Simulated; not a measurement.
# FeC2N2: from a guess to a relaxed structure

Where does this trial cell of FeC2N2 go when cell and atoms are let free?

Method: DFT PBE, scalar-relativistic, plane waves, PAW.

## 1. The system as given

Symmetry: P-43m, No. 215, cubic system. The conventional cell has a = 5.933 Å, b = 5.933 Å, c = 5.933 Å, α = 90.00°, β = 90.00°, γ = 90.00°. Fe (site symmetry -43m) has 4 C at 1.94 Å in its first shell of neighbours. Fe (site symmetry -43m) is surrounded by 4 N at 2.03 Å. C (site symmetry 3m) has 1 N at 1.17 Å and 1 Fe at 1.94 Å in its first shell of neighbours. Around N (site symmetry 3m) lie 1 C at 1.17 Å and 1 Fe at 2.03 Å.

Coordinates:

```xyz
10
Lattice="5.9329 0.0000 0.0000 0.0000 5.9329 0.0000 0.0000 0.0000 5.9329" Properties=species:S:1:pos:R:3 pbc="T T T"
Fe    0.0000    0.0000    0.0000
Fe    2.9664    2.9664    2.9664
C     1.1189    1.1189    1.1189
C     1.1189    4.8139    4.8139
C     4.8139    1.1189    4.8139
C     4.8139    4.8139    1.1189
N     1.7944    1.7944    1.7944
N     1.7944    4.1384    4.1384
N     4.1384    1.7944    4.1384
N     4.1384    4.1384    1.7944
```

Recipe of the guess: two interpenetrating cyanide-bridged diamond nets (P-43m, No. 215). Its size is a rough estimate.

## 2. A first look at the guess

The input, input.yaml:

```yaml
crystal:
  lattice:
    - [5.93285137, 0.0, 0.0]
    - [0.0, 5.93285137, 0.0]
    - [0.0, 0.0, 5.93285137]
  atoms:
    - { symbol: Fe, position: [0.0, 0.0, 0.0], spin: 4.0 }
    - { symbol: Fe, position: [0.5, 0.5, 0.5], spin: 4.0 }
    - { symbol: C, position: [0.18859478, 0.18859478, 0.18859478] }
    - { symbol: C, position: [0.18859478, 0.81140522, 0.81140522] }
    - { symbol: C, position: [0.81140522, 0.18859478, 0.81140522] }
    - { symbol: C, position: [0.81140522, 0.81140522, 0.18859478] }
    - { symbol: "N", position: [0.30245232, 0.30245232, 0.30245232] }
    - { symbol: "N", position: [0.30245232, 0.69754768, 0.69754768] }
    - { symbol: "N", position: [0.69754768, 0.30245232, 0.69754768] }
    - { symbol: "N", position: [0.69754768, 0.69754768, 0.30245232] }
basis:
  ecutwfc: 420
kpoints:
  mp_grid: { grid: [4, 4, 4] }
hamiltonian:
  xc: pbe
scf:
  occupations: { method: gaussian, width: 0.1 }
  lower_state_search: "off"
output:
  forces: true
  stress: true
  eigenvalues: true
  populations: true
magnetization:
  spin_polarized: true
```

Started as:

```
dft run input.yaml --threads 1 --pin off --max-ram 2560MiB --backend cpu --events-out ev --progress --plain --runs-dir out
```

The program printed:

```text
Warning: RAYON_NUM_THREADS=1 ignored (pool sized by the plan → 1); use --threads N
Engine: dft, x86_64-unknown-linux-gnu
Pseudopotentials: kind: paw
Pseudopotential: Fe, paw, valence charge 16, recommended cutoff 420 eV (normal), Fe.paw
Pseudopotential: C, paw, valence charge 4, recommended cutoff 420 eV (normal), C.paw
Pseudopotential: N, paw, valence charge 5, recommended cutoff 420 eV (normal), N.paw
Functional definition: PBE
  parameter kappa = 0.804
  parameter beta = 0.06672455060314922
  exchange = pbe_x(kappa = kappa, mu = beta*pi^2/3)
  correlation = pbe_c(beta = beta)
Crystal: 10 atoms, lattice volume = 208.829 Å³
Basis set: ecut = 420 eV, 4067 PW (Γ), exchange–correlation on 80×80×80 points (8 copies of the dense FFT grid, shifted against one another)
Bands: 48, of which v1, the nominal top of the filled ones, is band 34 counted from 1 (33 counted from 0)
Symmetry: 24 space group operations
Space group: P-43m (ITA 215), of the structure as read, at distance tolerance 5.9e-5 Å
Magnetic group: BNS 215.70 (UNI 1572), of the structure as read, at distance tolerance 5.9e-5 Å
k-points: 10 of 64 (time reversal used)
Non-local potential: Fe, projectors of the file, l = 0: 3, l = 1: 2, l = 2: 3, l = 3: 1
Non-local potential: C, projectors of the file, l = 0: 2, l = 1: 2, l = 2: 1
Non-local potential: N, projectors of the file, l = 0: 2, l = 1: 2, l = 2: 1
PAW form: soft (Blöchl's): semilocal exchange-correlation on the pseudo side does not see the compensation charge
PAW one-centre angular grid: Fe, 590 points (default); XC on 64 Gauss nodes
PAW one-centre angular grid: C, 110 points (default); XC on 64 Gauss nodes
PAW one-centre angular grid: N, 110 points (default); XC on 64 Gauss nodes
Initial density: superposition of atomic densities (chi_scale 0.1, normalization cell, long waves kept (reshape's long-wave potential 0.12 eV rms))
Starting moments: Σ|m| = 8 μB on 2 of 10 sites
Initial wavefunctions: pseudopotential atomic-orbital guess
Functional: x = pbe(κ = 0.804, μ = 0.2195149727645171), c = pbe(β = 0.06672455060314922)
SCF iter   1: F=—  HF=-11505.102084 eV  |F-HF|=—  |Δ(HF+E_count)|=         —  Δρ=1.14e-1 (↑5.26e-2 ↓1.14e-1)  dr2=5.70e1  dr2_m=4.73e0  M=8.000 μB ∫|m|=8.001 μB  β_m=0.30  ethr=3.10e-3  ⟨swp⟩=6.7  Hψ=4042  notcnv=0
preconditioner: auto → Resta (q_TF=auto, 2.263 Å⁻¹)  ε∞=4.0  [insulator: Δε(μ)=0.768 eV  Ē_g=10.697 eV  σ=0.100 eV  W_gap=1.00  n_scr=32 (ndim 8)  ℏωp=18.5 eV  f_vac=0.234  D(μ)=0.00/eV (n_scr^D=0)  ε∞_Penn≈4.0]
spin=Collinear: Resta preconditioning applied to the charge; magnetization (m = ρ↑ − ρ↓) channel mixes plain (no charge-response kernel on spin).
SCF iter   2: F=—  HF=-11508.530962 eV  |F-HF|=—  |Δ(HF+E_count)|=    3.43e0  Δρ=2.33e-1 (↑1.61e-1 ↓2.33e-1)  dr2=2.86e2  dr2_m=2.55e1  M=2.000 μB ∫|m|=2.747 μB  β_m=0.30  ethr=3.10e-3  ⟨swp⟩=4.1  Hψ=2265  notcnv=0  defer=113
SCF iter   3: F=—  HF=-11500.617864 eV  |F-HF|=—  |Δ(HF+E_count)|=    7.91e0  Δρ=8.65e-2 (↑3.11e-2 ↓8.65e-2)  dr2=3.25e1  dr2_m=2.82e0  M=7.998 μB ∫|m|=7.999 μB  β_m=0.30  ethr=3.10e-3  ⟨swp⟩=3.6  Hψ=2220  notcnv=0  defer=132
SCF iter   4: F=—  HF=-11498.042393 eV  |F-HF|=—  |Δ(HF+E_count)|=    2.58e0  Δρ=6.30e-2 (↑2.00e-2 ↓6.30e-2)  dr2=1.90e1  dr2_m=1.34e0  M=8.000 μB ∫|m|=8.002 μB  β_m=0.30  ethr=3.10e-3  ⟨swp⟩=3.4  Hψ=1865  notcnv=0  defer=116
SCF iter   5: F=—  HF=-11496.199202 eV  |F-HF|=—  |Δ(HF+E_count)|=    1.84e0  Δρ=3.64e-2 (↑1.18e-2 ↓3.64e-2)  dr2=3.16e0  dr2_m=6.34e-1  M=8.000 μB ∫|m|=8.004 μB  β_m=0.30  ethr=3.10e-3  ⟨swp⟩=3.7  Hψ=1814  notcnv=0  defer=116
Mixer restart at iter 5: flushing history
spin-set hold released at iteration 5 (the charge has settled, or the pull on large starting moments outlasts its swing): the magnetisation degrees of freedom join the quasi-Newton model from the next iteration; the mixer history was flushed
SCF iter   6: F=—  HF=-11497.293281 eV  |F-HF|=—  |Δ(HF+E_count)|=    1.09e0  Δρ=5.91e-2 (↑1.67e-2 ↓5.91e-2)  dr2=1.55e1  dr2_m=9.52e-1  M=8.000 μB ∫|m|=8.004 μB  β_m=0.16  ethr=3.10e-3  ⟨swp⟩=2.5  Hψ=1559  notcnv=0  defer=116  recentre
SCF iter   7: F=—  HF=-11496.175953 eV  |F-HF|=—  |Δ(HF+E_count)|=    1.12e0  Δρ=1.14e-2 (↑8.50e-3 ↓1.14e-2)  dr2=2.31e-1  dr2_m=8.66e-2  M=8.000 μB ∫|m|=8.005 μB  β_m=0.32  ethr=3.10e-3  ⟨swp⟩=3.0  Hψ=1439  notcnv=0  defer=116
SCF iter   8: F=—  HF=-11496.436908 eV  |F-HF|=—  |Δ(HF+E_count)|=   2.61e-1  Δρ=5.30e-2 (↑3.58e-3 ↓5.30e-2)  dr2=7.62e0  dr2_m=1.36e0  M=8.000 μB ∫|m|=8.006 μB  β_m=0.14  ethr=3.39e-4  ⟨swp⟩=2.4  Hψ=1778  notcnv=0  defer=116  recentre
SCF iter   9: F=—  HF=-11496.246179 eV  |F-HF|=—  |Δ(HF+E_count)|=   1.91e-1  Δρ=1.86e-2 (↑4.38e-3 ↓1.86e-2)  dr2=7.35e-1  dr2_m=1.89e-1  M=8.000 μB ∫|m|=8.006 μB  β_m=0.46  ethr=3.39e-4  ⟨swp⟩=2.0  Hψ=1283  notcnv=0  defer=116
SCF iter  10: F=—  HF=-11496.288997 eV  |F-HF|=—  |Δ(HF+E_count)|=   4.28e-2  Δρ=1.48e-2 (↑1.08e-3 ↓1.48e-2)  dr2=5.91e-1  dr2_m=1.03e-1  M=8.000 μB ∫|m|=8.008 μB  β_m=0.55  ethr=3.39e-4  ⟨swp⟩=2.0  Hψ=1156  notcnv=0  defer=116
SCF iter  11: F=—  HF=-11496.301901 eV  |F-HF|=—  |Δ(HF+E_count)|=   1.29e-2  Δρ=1.65e-2 (↑7.62e-4 ↓1.65e-2)  dr2=8.48e-1  dr2_m=1.22e-1  M=8.000 μB ∫|m|=8.009 μB  β_m=0.40  ethr=3.39e-4  ⟨swp⟩=2.2  Hψ=1113  notcnv=0  defer=116
SCF iter  12: F=—  HF=-11496.287310 eV  |F-HF|=—  |Δ(HF+E_count)|=   1.46e-2  Δρ=7.05e-3 (↑4.89e-4 ↓7.05e-3)  dr2=1.64e-1  dr2_m=2.12e-2  M=8.000 μB ∫|m|=8.009 μB  β_m=0.43  ethr=3.39e-4  ⟨swp⟩=1.1  Hψ=951  notcnv=0  defer=116
SCF iter  13: F=—  HF=-11496.284105 eV  |F-HF|=—  |Δ(HF+E_count)|=   3.20e-3  Δρ=2.59e-4 (↑2.59e-4 ↓1.99e-4)  dr2=3.48e-4  dr2_m=2.85e-5  M=8.000 μB ∫|m|=8.009 μB  β_m=0.37  ethr=2.42e-4  ⟨swp⟩=1.0  Hψ=844  notcnv=0  defer=116
SCF iter  14: F=—  HF=-11496.284185 eV  |F-HF|=—  |Δ(HF+E_count)|=   7.99e-5  Δρ=5.53e-4 (↑1.08e-4 ↓5.53e-4)  dr2=8.49e-4  dr2_m=1.81e-4  M=8.000 μB ∫|m|=8.009 μB  β_m=0.37  ethr=5.11e-7  ⟨swp⟩=2.0  Hψ=1360  notcnv=0  defer=116
SCF iter  15: F=—  HF=-11496.284217 eV  |F-HF|=—  |Δ(HF+E_count)|=   3.20e-5  Δρ=1.43e-4 (↑6.19e-5 ↓1.43e-4)  dr2=4.90e-5  dr2_m=1.51e-5  M=8.000 μB ∫|m|=8.009 μB  β_m=0.60  ethr=5.11e-7  ⟨swp⟩=1.0  Hψ=844  notcnv=0  defer=116
SCF iter  16: F=—  HF=-11496.284290 eV  |F-HF|=—  |Δ(HF+E_count)|=   7.31e-5  Δρ=4.82e-5 (↑1.50e-5 ↓4.82e-5)  dr2=7.72e-6  dr2_m=1.05e-6  M=8.000 μB ∫|m|=8.009 μB  β_m=0.77  ethr=7.20e-8  ⟨swp⟩=2.1  Hψ=1256  notcnv=0  defer=116
SCF iter  17: F=—  HF=-11496.284291 eV  |F-HF|=—  |Δ(HF+E_count)|=   1.42e-6  Δρ=6.00e-5 (↑5.91e-6 ↓6.00e-5)  dr2=1.06e-5  dr2_m=1.61e-6  M=8.000 μB ∫|m|=8.009 μB  β_m=0.77  ethr=1.13e-8  ⟨swp⟩=1.3  Hψ=949  notcnv=0  defer=116
SCF iter  18: F=—  HF=-11496.284291 eV  |F-HF|=—  |Δ(HF+E_count)|=   1.28e-7  Δρ=2.18e-5 (↑8.01e-6 ↓2.18e-5)  dr2=2.01e-6  dr2_m=1.61e-7  M=8.000 μB ∫|m|=8.009 μB  β_m=0.57  ethr=1.13e-8  ⟨swp⟩=1.5  Hψ=863  notcnv=0  defer=116
SCF iter  19: F=-11496.284291 eV  HF=-11496.284291 eV  |F-HF|=3.47e-8  |Δ(HF+E_count)|=   4.43e-8  Δρ=3.91e-6 (↑3.91e-6 ↓1.54e-6)  dr2=4.10e-8  dr2_m=5.20e-9  M=8.000 μB ∫|m|=8.009 μB  ethr=1.47e-10  ⟨swp⟩=11.2  Hψ=4524  notcnv=0
SCF 1 converged in 19 iterations: F = -11496.284291 eV  dr2 = 4.10e-8
SCF converged after 19 iterations
Magnetization: 8.0000 μB (38.0000 up, 30.0000 down)
Absolute magnetization: 8.0088 μB (∫|ρ↑−ρ↓|, with the PAW one-centre terms)
Spin contamination: 0.0611 ħ² per cell (⟨S²⟩ above its minimum at these occupations)
Per-site moments (μB) at R_I (Å): [(2.7367864714589705, 0.7994249837160304), (3.373246139417299, 0.8373749839053851), (0.01282140301320292, 0.4826250337387247), (0.012821403013202984, 0.48262503373872484), (0.012821403013202936, 0.48262503373872484), (0.012821403013202915, 0.48262503373872484), (0.05716698120655971, 0.4826250337387247), (0.05716698120655973, 0.48262503373872484), (0.057166981206559796, 0.48262503373872484), (0.0571669812065598, 0.48262503373872484)]
Free energy (F): -11496.284291 eV
Harris-Foulkes:  -11496.284291 eV  (|F-HF|=3.47e-8)
Internal energy: -11496.267159 eV  (E = F + TS)
E sigma→0 (E₀):  -11496.275725 eV
Entropy (-TS):   -0.017133 eV (-1.713 meV/atom)
Fermi energy:    0.831439 eV
--- Per-component energies (eV) ---
  E_band       = -1254.734920
  E_kinetic    = 1533.682890
  E_local      = -10544.445886  (includes V_loc(G=0)·N_el)
  E_nonlocal   = 749.196907
  E_hartree    = 4262.970731
  E_xc         = -647.904314
  E_vxc        = -818.480317  (∫ρ·V_xc dr)
  E_paw        = -3640.101017  (= ΣΔE_a)
  E_vpaw       = -700.615741  (= ΣTr[D̂ρ^β])
  E_aug_tail   = 0.002037  (compensation charges beyond the density's cutoff)
  E_ewald      = -3209.668507
  E_smearing   = -0.017133  (= −TS)
  E_closure    = -0.000000  (closes the sum)
  Σ components = -11496.284291   (vs F -11496.284291, Δ=0.00e0)
--- Forces (eV/Å), atoms counted from 1 ---
  atom   1  Fe     0.00000000    -0.00000000     0.00000000
  atom   2  Fe    -0.00000000     0.00000000    -0.00000000
  atom   3  C     -0.01943621    -0.01943621    -0.01943621
  atom   4  C     -0.01943621     0.01943621     0.01943621
  atom   5  C      0.01943621    -0.01943621     0.01943621
  atom   6  C      0.01943621     0.01943621    -0.01943621
  atom   7  N      0.71721535     0.71721535     0.71721535
  atom   8  N      0.71721535    -0.71721535    -0.71721535
  atom   9  N     -0.71721535     0.71721535    -0.71721535
  atom  10  N     -0.71721535    -0.71721535     0.71721535
  max |Σ_I F_I| component: 3.33e-16 eV/Å
--- Stress (GPa, compression-positive) ---
       -0.576503       0.000000       0.000000
        0.000000      -0.576503      -0.000000
       -0.000000      -0.000000      -0.576503
  P = ⅓ Tr σ = -0.5765 GPa (-5.765 kbar)
--- Band table (eV; the first three rows and the last of 20) ---
  k-point 0 ↑: bands = ["-89.0582", "-88.0585", "-55.0763", "-55.0763", "-55.0763", "-54.0811", "-54.0811", "-54.0811", "-16.8646", "-16.7524", "-16.7524", "-16.7524", "-7.3493", "-6.4673", "-6.4673", "-6.4673", "-5.2019", "-4.2945", "-4.2945", "-4.2945", "-3.8643", "-3.8643", "-3.1807", "-3.1807", "-3.1807", "-2.6918", "-2.6918", "-2.6918", "-2.2293", "-2.2293", "-1.2513", "-1.2513", "-1.2513", "-1.0589", "-1.0589", "-0.2334", "-0.2334", "-0.2334", "4.8283", "4.8283", "4.8283", "5.4725", "5.4725", "5.9887", "6.2825", "6.2825", "6.2825", "8.6345"]
  k-point 1 ↑: bands = ["-89.0582", "-88.0585", "-55.0763", "-55.0763", "-55.0763", "-54.0811", "-54.0811", "-54.0811", "-16.8502", "-16.7669", "-16.7523", "-16.7523", "-7.2552", "-6.6554", "-6.4676", "-6.4676", "-5.0605", "-4.3244", "-4.3018", "-4.3018", "-3.7929", "-3.7640", "-3.3169", "-3.1211", "-3.1211", "-3.0179", "-2.7668", "-2.7668", "-2.1320", "-1.9358", "-1.4879", "-1.3415", "-1.3415", "-1.1256", "-0.9583", "-0.1426", "-0.0560", "-0.0560", "4.8334", "4.8334", "4.9258", "5.4090", "5.5279", "6.1059", "6.1059", "6.1898", "6.3089", "8.2264"]
  k-point 2 ↑: bands = ["-89.0582", "-88.0585", "-55.0763", "-55.0763", "-55.0763", "-54.0811", "-54.0811", "-54.0811", "-16.8265", "-16.7907", "-16.7522", "-16.7522", "-7.0198", "-6.9686", "-6.4680", "-6.4680", "-4.9237", "-4.3658", "-4.3089", "-4.3089", "-3.6352", "-3.5542", "-3.5315", "-3.3561", "-3.0174", "-3.0174", "-2.8861", "-2.8861", "-1.9749", "-1.7368", "-1.7057", "-1.4113", "-1.4113", "-1.2261", "-0.8938", "-0.0723", "0.1036", "0.1036", "4.8379", "4.8379", "5.1269", "5.2451", "5.6024", "5.9342", "5.9342", "6.0787", "7.0496", "7.2776"]
  k-point 9 ↓: bands = ["-84.8579", "-84.5913", "-50.9698", "-50.9698", "-50.9698", "-50.6930", "-50.6930", "-50.6930", "-16.6275", "-16.5806", "-16.5806", "-16.5806", "-7.0833", "-5.9833", "-5.9833", "-5.9833", "-4.6250", "-3.3767", "-3.3767", "-3.3767", "-3.2064", "-3.2064", "-3.2064", "-2.9204", "-2.9204", "-2.3872", "-2.3872", "-2.3872", "0.3694", "0.3694", "1.4710", "1.4710", "1.7903", "1.7903", "1.7903", "2.3636", "2.3636", "2.3636", "6.0318", "6.0318", "6.0318", "6.2037", "6.2037", "6.3449", "6.3449", "6.3449", "8.3267", "8.3267"]
--- Löwdin populations: 10 sites ---
  site symbol       q [e]    m [muB]
     0     Fe     14.9893     3.0715
     1     Fe     14.7198     3.6591
     2      C      4.1138     0.1100
     3      C      4.1138     0.1100
     4      C      4.1138     0.1100
     5      C      4.1138     0.1100
     6      N      5.3033     0.1705
     7      N      5.3033     0.1705
     8      N      5.3033     0.1705
     9      N      5.3033     0.1705
  spilling = 0.009152 (of n_electrons = 68.000000)
```

Run time: 10 s. Hardware: 1 thread of AMD EPYC 9R45 (Zen 5), shared host; peak memory 0.52 GiB.

Per atom:

| atom | moment in the atom's sphere (μB) | Löwdin electrons |
| --- | --- | --- |
| Fe1 | 2.74 | 14.99 |
| Fe2 | 3.37 | 14.72 |
| C3 | 0.01 | 4.11 |
| C4 | 0.01 | 4.11 |
| C5 | 0.01 | 4.11 |
| C6 | 0.01 | 4.11 |
| N7 | 0.06 | 5.30 |
| N8 | 0.06 | 5.30 |
| N9 | 0.06 | 5.30 |
| N10 | 0.06 | 5.30 |

The Löwdin counts miss 0.62 of the 68 electrons, which the atomic orbitals do not span, so they are no charges.

The probe gives pressure -0.6 GPa, largest force 1.24 eV/Å, gap on this mesh 0.07 eV. A cheap, loose relaxation comes first.

(Continued in part 2 of 3.)
